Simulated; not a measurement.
**CaMg3C6N6: what a guessed cell relaxes into**

Aim: relax a trial structure of CaMg3C6N6 and see where it ends.

Method: DFT PBE, scalar-relativistic, plane waves, PAW.

### 1 The system as given

The structure is cubic, space group Fm-3m (No. 225). Conventional cell: a = 10.702 Å, b = 10.702 Å, c = 10.702 Å, α = 90.00°, β = 90.00°, γ = 90.00°. Ca (site symmetry m-3m) has 6 C at 2.11 Å in its first shell of neighbours. Mg (site symmetry m-3m) has 6 N at 2.07 Å in its first shell of neighbours. Around Mg (site symmetry -43m) lie 12 C at 3.83 Å and 12 N at 3.83 Å. C (site symmetry 4mm) is surrounded by 1 N at 1.17 Å. N (site symmetry 4mm) has 1 C at 1.17 Å in its first shell of neighbours.

Coordinates:

```
Ca Mg C N
1.0
     0.00000    5.35100    5.35100
     5.35100    0.00000    5.35100
     5.35100    5.35100    0.00000
Ca Mg C N
1 3 6 6
Direct
  0.00000 0.00000 0.00000
  0.50000 0.50000 0.50000
  0.25000 0.25000 0.25000
  0.75000 0.75000 0.75000
  0.80321 0.19679 0.19679
  0.19679 0.80321 0.19679
  0.19679 0.19679 0.80321
  0.19679 0.80321 0.80321
  0.80321 0.19679 0.80321
  0.80321 0.80321 0.19679
  0.69389 0.30611 0.30611
  0.30611 0.69389 0.30611
  0.30611 0.30611 0.69389
  0.30611 0.69389 0.69389
  0.69389 0.30611 0.69389
  0.69389 0.69389 0.30611
```

Recipe of the guess: cyanide-bridged rock-salt net of two metals, 2 guest cations a cell (Fm-3m, No. 225). Its size is a rough estimate.

### 2 A first look at the guess

The input, input.yaml:

```yaml
crystal:
  lattice:
    - [0.0, 5.351, 5.351]
    - [5.351, 0.0, 5.351]
    - [5.351, 5.351, 0.0]
  atoms:
    - { symbol: Ca, position: [0.0, 0.0, 0.0] }
    - { symbol: Mg, position: [0.5, 0.5, 0.5] }
    - { symbol: Mg, position: [0.25, 0.25, 0.25] }
    - { symbol: Mg, position: [0.75, 0.75, 0.75] }
    - { symbol: C, position: [0.80321435, 0.19678565, 0.19678565] }
    - { symbol: C, position: [0.19678565, 0.80321435, 0.19678565] }
    - { symbol: C, position: [0.19678565, 0.19678565, 0.80321435] }
    - { symbol: C, position: [0.19678565, 0.80321435, 0.80321435] }
    - { symbol: C, position: [0.80321435, 0.19678565, 0.80321435] }
    - { symbol: C, position: [0.80321435, 0.80321435, 0.19678565] }
    - { symbol: "N", position: [0.69388899, 0.30611101, 0.30611101] }
    - { symbol: "N", position: [0.30611101, 0.69388899, 0.30611101] }
    - { symbol: "N", position: [0.30611101, 0.30611101, 0.69388899] }
    - { symbol: "N", position: [0.30611101, 0.69388899, 0.69388899] }
    - { symbol: "N", position: [0.69388899, 0.30611101, 0.69388899] }
    - { symbol: "N", position: [0.69388899, 0.69388899, 0.30611101] }
basis:
  ecutwfc: 420
kpoints:
  mp_grid: { grid: [4, 4, 4] }
hamiltonian:
  xc: pbe
scf:
  occupations: { method: gaussian, width: 0.1 }
  lower_state_search: "off"
output:
  forces: true
  stress: true
  eigenvalues: true
```

Run with:

```console
> dft run input.yaml --threads 1 --pin off --max-ram 2560MiB --backend cpu --events-out ev --progress --plain --runs-dir out
```

Log, shortened:

```text
Warning: RAYON_NUM_THREADS=1 ignored (pool sized by the plan → 1); use --threads N
[...]
Pseudopotentials: kind: paw
Pseudopotential: Ca, paw, valence charge 10, recommended cutoff 420 eV (normal), Ca.paw
Pseudopotential: Mg, paw, valence charge 10, recommended cutoff 420 eV (normal), Mg.paw
Pseudopotential: C, paw, valence charge 4, recommended cutoff 420 eV (normal), C.paw
Pseudopotential: N, paw, valence charge 5, recommended cutoff 420 eV (normal), N.paw
Functional definition: PBE
[...]
Crystal: 16 atoms, lattice volume = 306.433 Å³
Basis set: ecut = 420 eV, 5961 PW (Γ), exchange–correlation on 108×108×108 points (8 copies of the dense FFT grid, shifted against one another)
[...]
Entropy (-TS):   -0.072260 eV (-4.516 meV/atom)
Fermi energy:    1.836975 eV
[...]
--- Forces (eV/Å), atoms counted from 1 ---
  atom   1  Ca     0.00000000     0.00000000    -0.00000000
  atom   2  Mg     0.00000000    -0.00000000    -0.00000000
  atom   3  Mg     0.00000000     0.00000000    -0.00000000
  atom   4  Mg     0.00000000    -0.00000000     0.00000000
  atom   5  C      4.06521173     0.00000000     0.00000000
  atom   6  C     -0.00000000     4.06521173     0.00000000
  atom   7  C      0.00000000     0.00000000     4.06521173
  atom   8  C     -4.06521173    -0.00000000     0.00000000
[...]
--- Stress (GPa, compression-positive) ---
       11.660519       0.000000       0.000000
       -0.000000      11.660519       0.000000
       -0.000000      -0.000000      11.660519
  P = ⅓ Tr σ = 11.6605 GPa (116.605 kbar)
--- Band table (eV; the first three rows and the last of 8) ---
[...]
```

It took 11 s on 1 thread of Intel Xeon Platinum 8259CL at 2.50GHz (Skylake/Cascade Lake), shared host; peak memory 0.64 GiB.

Read-out: pressure 11.7 GPa, largest force 4.07 eV/Å, gap on this mesh none (metal). A guess like this is first relaxed loosely on the coarse mesh.

### 3 Spin check on a coarse mesh

The input, input.yaml:

```yaml
crystal:
  lattice:
    - [0.0, 5.351, 5.351]
    - [5.351, 0.0, 5.351]
    - [5.351, 5.351, 0.0]
  atoms:
    - { symbol: Ca, position: [0.0, 0.0, 0.0] }
    - { symbol: Mg, position: [0.5, 0.5, 0.5] }
    - { symbol: Mg, position: [0.25, 0.25, 0.25] }
    - { symbol: Mg, position: [0.75, 0.75, 0.75] }
    - { symbol: C, position: [0.80321435, 0.19678565, 0.19678565], spin: 1.0 }
    - { symbol: C, position: [0.19678565, 0.80321435, 0.19678565], spin: 1.0 }
    - { symbol: C, position: [0.19678565, 0.19678565, 0.80321435], spin: 1.0 }
    - { symbol: C, position: [0.19678565, 0.80321435, 0.80321435], spin: 1.0 }
    - { symbol: C, position: [0.80321435, 0.19678565, 0.80321435], spin: 1.0 }
    - { symbol: C, position: [0.80321435, 0.80321435, 0.19678565], spin: 1.0 }
    - { symbol: "N", position: [0.69388899, 0.30611101, 0.30611101], spin: 1.0 }
    - { symbol: "N", position: [0.30611101, 0.69388899, 0.30611101], spin: 1.0 }
    - { symbol: "N", position: [0.30611101, 0.30611101, 0.69388899], spin: 1.0 }
    - { symbol: "N", position: [0.30611101, 0.69388899, 0.69388899], spin: 1.0 }
    - { symbol: "N", position: [0.69388899, 0.30611101, 0.69388899], spin: 1.0 }
    - { symbol: "N", position: [0.69388899, 0.69388899, 0.30611101], spin: 1.0 }
basis:
  ecutwfc: 420
kpoints:
  mp_grid: { grid: [4, 4, 4] }
hamiltonian:
  xc: pbe
scf:
  occupations: { method: gaussian, width: 0.1 }
  lower_state_search: "off"
output:
  forces: true
  stress: true
  eigenvalues: true
  populations: true
magnetization:
  spin_polarized: true
```

Run with:

```console
> dft run input.yaml --threads 1 --pin off --max-ram 2560MiB --backend cpu --events-out ev --progress --plain --runs-dir out
```

Log:

```text
[... 55 lines left out ...]
SCF 1 converged in 16 iterations: F = -11388.959313 eV  dr2 = 1.87e-9
SCF converged after 16 iterations
Magnetization: 2.0000 μB (48.0000 up, 46.0000 down)
Absolute magnetization: 2.0123 μB (∫|ρ↑−ρ↓|, with the PAW one-centre terms)
Spin contamination: 0.0024 ħ² per cell (⟨S²⟩ above its minimum at these occupations)
Per-site moments (μB) at R_I (Å): [(0.0034411964335495492, 0.8687250108487501), (0.0006843050085706497, 0.85593748802925), (0.6925207356489558, 1.5783681027670757), (0.6925207356489553, 1.5783681027670753), (0.0037315361547250697, 0.48262500112199985), (0.0037315361547251066, 0.48262500112199985), (0.003731536154725094, 0.48262500112199985), (0.0037315361547250467, 0.4826250011219997), (0.0037315361547250892, 0.4826250011219997), (0.003731536154725023, 0.4826250011219997), (0.008678119911669535, 0.48262500112199985), (0.008678119911669566, 0.48262500112199985), (0.00867811991166958, 0.48262500112199985), (0.008678119911669589, 0.4826250011219997), (0.008678119911669564, 0.4826250011219997), (0.0086781199116696, 0.4826250011219997)]
Free energy (F): -11388.959313 eV
Harris-Foulkes:  -11388.959313 eV  (|F-HF|=3.87e-9)
Internal energy: -11388.959312 eV  (E = F + TS)
E sigma→0 (E₀):  -11388.959313 eV
Entropy (-TS):   -0.000001 eV (-0.000 meV/atom)
Fermi energy:    1.754208 eV
--- Per-component energies (eV) ---
  E_band       = -1621.404926
  E_kinetic    = 1812.843221
  E_local      = -10011.358104  (includes V_loc(G=0)·N_el)
  E_nonlocal   = 815.886739
  E_hartree    = 3576.485470
  E_xc         = -860.225718
  E_vxc        = -1079.806581  (∫ρ·V_xc dr)
  E_paw        = -3099.845574  (= ΣΔE_a)
  E_vpaw       = -311.941263  (= ΣTr[D̂ρ^β])
  E_aug_tail   = 0.000615  (compensation charges beyond the density's cutoff)
  E_ewald      = -3622.745961
  E_smearing   = -0.000001  (= −TS)
  E_closure    = -0.000000  (closes the sum)
  Σ components = -11388.959313   (vs F -11388.959313, Δ=0.00e0)
--- Forces (eV/Å), atoms counted from 1 ---
  atom   1  Ca     0.00000000    -0.00000000    -0.00000000
  atom   2  Mg     0.00000000    -0.00000000     0.00000000
  atom   3  Mg     0.00000000    -0.00000000    -0.00000000
  atom   4  Mg     0.00000000    -0.00000000     0.00000000
  atom   5  C      4.11663850     0.00000000     0.00000000
  atom   6  C     -0.00000000     4.11663850     0.00000000
  atom   7  C     -0.00000000    -0.00000000     4.11663850
  atom   8  C     -4.11663850     0.00000000     0.00000000
  atom   9  C      0.00000000    -4.11663850    -0.00000000
  atom  10  C     -0.00000000    -0.00000000    -4.11663850
  atom  11  N     -0.15325572    -0.00000000    -0.00000000
  atom  12  N      0.00000000    -0.15325572    -0.00000000
  atom  13  N      0.00000000    -0.00000000    -0.15325572
  atom  14  N      0.15325572     0.00000000    -0.00000000
  atom  15  N     -0.00000000     0.15325572     0.00000000
  atom  16  N      0.00000000    -0.00000000     0.15325572
  max |Σ_I F_I| component: 3.47e-15 eV/Å
--- Stress (GPa, compression-positive) ---
       11.767277       0.000000       0.000000
        0.000000      11.767277      -0.000000
       -0.000000      -0.000000      11.767277
  P = ⅓ Tr σ = 11.7673 GPa (117.673 kbar)
--- Band table (eV; the first three rows and the last of 16) ---
  k-point 0 ↑: bands = ["-75.7206", "-75.7206", "-71.1557", "-42.4853", "-42.4853", "-42.4853", "-42.4853", "-42.4853", "-42.4853", "-37.9168", "-37.9168", "-37.9168", "-34.2364", "-16.0022", "-16.0022", "-16.0022", "-15.4872", "-15.2126", "-15.2126", "-15.1496", "-15.1496", "-15.1496", "-5.8145", "-4.1455", "-4.1455", "-4.1455", "-3.4977", "-3.4977", "-2.6124", "-2.4559", "-2.4559", "-2.4559", "-1.5118", "-1.5118", "-1.5118", "-1.3708", "-1.3708", "-1.3708", "-0.8804", "-0.8804", "-0.8804", "-0.6584", "-0.6584", "0.0103", "0.0103", "0.0103", "0.8477", "1.0848", "4.1665", "4.1665", "4.1665", "5.6900", "5.6900", "5.6900", "5.9368", "5.9368", "5.9368", "6.6638", "6.6638", "6.6638", "7.2533", "7.2533", "7.2533", "7.9306", "7.9306", "8.7116", "8.7116", "8.7116", "10.5738"]
  k-point 1 ↑: bands = ["-75.7206", "-75.7206", "-71.1557", "-42.4853", "-42.4853", "-42.4853", "-42.4853", "-42.4853", "-42.4853", "-37.9168", "-37.9168", "-37.9168", "-34.2364", "-16.0144", "-15.9991", "-15.9991", "-15.4325", "-15.2503", "-15.2503", "-15.1942", "-15.1151", "-15.1151", "-5.6979", "-4.3937", "-4.1723", "-4.1723", "-3.4105", "-3.4105", "-2.5507", "-2.4187", "-2.3397", "-2.3397", "-1.6446", "-1.6446", "-1.5279", "-1.4218", "-1.4218", "-1.3074", "-1.0888", "-1.0888", "-0.9565", "-0.7086", "-0.7086", "-0.0749", "0.2401", "0.2401", "1.0737", "1.2206", "4.3639", "4.3997", "4.3997", "5.2278", "5.5890", "5.5890", "5.8362", "5.8484", "5.8484", "6.4405", "6.6191", "6.6191", "7.0679", "7.0679", "7.4218", "8.3866", "8.3866", "8.5389", "8.6547", "8.6547", "10.3587"]
  k-point 2 ↑: bands = ["-75.7206", "-75.7206", "-71.1557", "-42.4853", "-42.4853", "-42.4853", "-42.4853", "-42.4853", "-42.4853", "-37.9168", "-37.9168", "-37.9168", "-34.2364", "-16.0255", "-15.9959", "-15.9959", "-15.3298", "-15.2878", "-15.2747", "-15.2747", "-15.0938", "-15.0938", "-5.5367", "-4.6627", "-4.1950", "-4.1950", "-3.3196", "-3.3196", "-2.5515", "-2.3544", "-2.0599", "-2.0599", "-1.9884", "-1.9884", "-1.5243", "-1.4139", "-1.4139", "-1.2869", "-1.2869", "-1.1792", "-1.0970", "-0.7175", "-0.7175", "-0.1478", "0.4015", "0.4015", "1.3105", "1.3550", "4.5429", "4.7054", "4.7054", "5.0356", "5.4516", "5.4660", "5.4660", "5.7578", "5.7578", "6.2458", "6.3799", "6.3799", "7.3166", "7.3166", "7.6733", "7.9176", "7.9176", "8.2838", "9.8429", "9.8429", "10.0524"]
  k-point 7 ↓: bands = ["-75.5719", "-75.5719", "-71.1550", "-42.3261", "-42.3261", "-42.3261", "-42.3261", "-42.3261", "-42.3261", "-37.9161", "-37.9161", "-37.9161", "-34.2312", "-15.9982", "-15.9955", "-15.9955", "-15.3741", "-15.2808", "-15.2115", "-15.1287", "-15.1287", "-15.0966", "-5.5586", "-4.4666", "-4.0487", "-4.0487", "-3.8452", "-3.3608", "-2.3362", "-2.3362", "-1.8938", "-1.7665", "-1.7665", "-1.7645", "-1.6650", "-1.6172", "-1.5421", "-1.5421", "-1.2639", "-1.0858", "-1.0858", "-1.0210", "-0.6878", "0.3048", "0.3766", "0.3766", "2.6665", "2.6665", "4.7315", "4.7315", "5.1173", "5.5834", "5.8118", "6.1515", "6.1515", "6.8291", "6.8648", "6.8929", "6.8929", "6.9822", "7.1293", "7.1293", "7.2212", "7.4342", "8.2344", "8.2344", "9.8929", "9.8929", "10.7755"]
--- Löwdin populations: 16 sites ---
  site symbol       q [e]    m [muB]
     0     Ca      8.4229     0.0039
     1     Mg      8.4983    -0.0006
     2     Mg      9.0418     0.9147
     3     Mg      9.0418     0.9147
     4      C      4.3056     0.0073
     5      C      4.3056     0.0073
     6      C      4.3056     0.0073
     7      C      4.3056     0.0073
     8      C      4.3056     0.0073
     9      C      4.3056     0.0073
    10      N      5.3704     0.0171
    11      N      5.3704     0.0171
    12      N      5.3704     0.0171
    13      N      5.3704     0.0171
    14      N      5.3704     0.0171
    15      N      5.3704     0.0171
  spilling = 0.009992 (of n_electrons = 94.000000)
```

Run time: 47 s. Hardware: 1 thread of Intel Xeon Platinum 8259CL at 2.50GHz (Skylake/Cascade Lake), shared host; peak memory 0.84 GiB.

Per atom:

| atom | moment in the atom's sphere (μB) | Löwdin electrons |
| --- | --- | --- |
| Ca1 | 0.00 | 8.42 |
| Mg2 | 0.00 | 8.50 |
| Mg3 | 0.69 | 9.04 |
| Mg4 | 0.69 | 9.04 |
| C5 | 0.00 | 4.31 |
| C6 | 0.00 | 4.31 |
| C7 | 0.00 | 4.31 |
| C8 | 0.00 | 4.31 |
| C9 | 0.00 | 4.31 |
| C10 | 0.00 | 4.31 |
| N11 | 0.01 | 5.37 |
| N12 | 0.01 | 5.37 |
| N13 | 0.01 | 5.37 |
| N14 | 0.01 | 5.37 |
| N15 | 0.01 | 5.37 |
| N16 | 0.01 | 5.37 |

The Löwdin counts miss 0.94 of the 94 electrons, which the atomic orbitals do not span, so they are no charges.

The workflow keeps spin only above 0.25 μB on a site, so spin is kept from here on.

(Continued in part 2 of 3.)
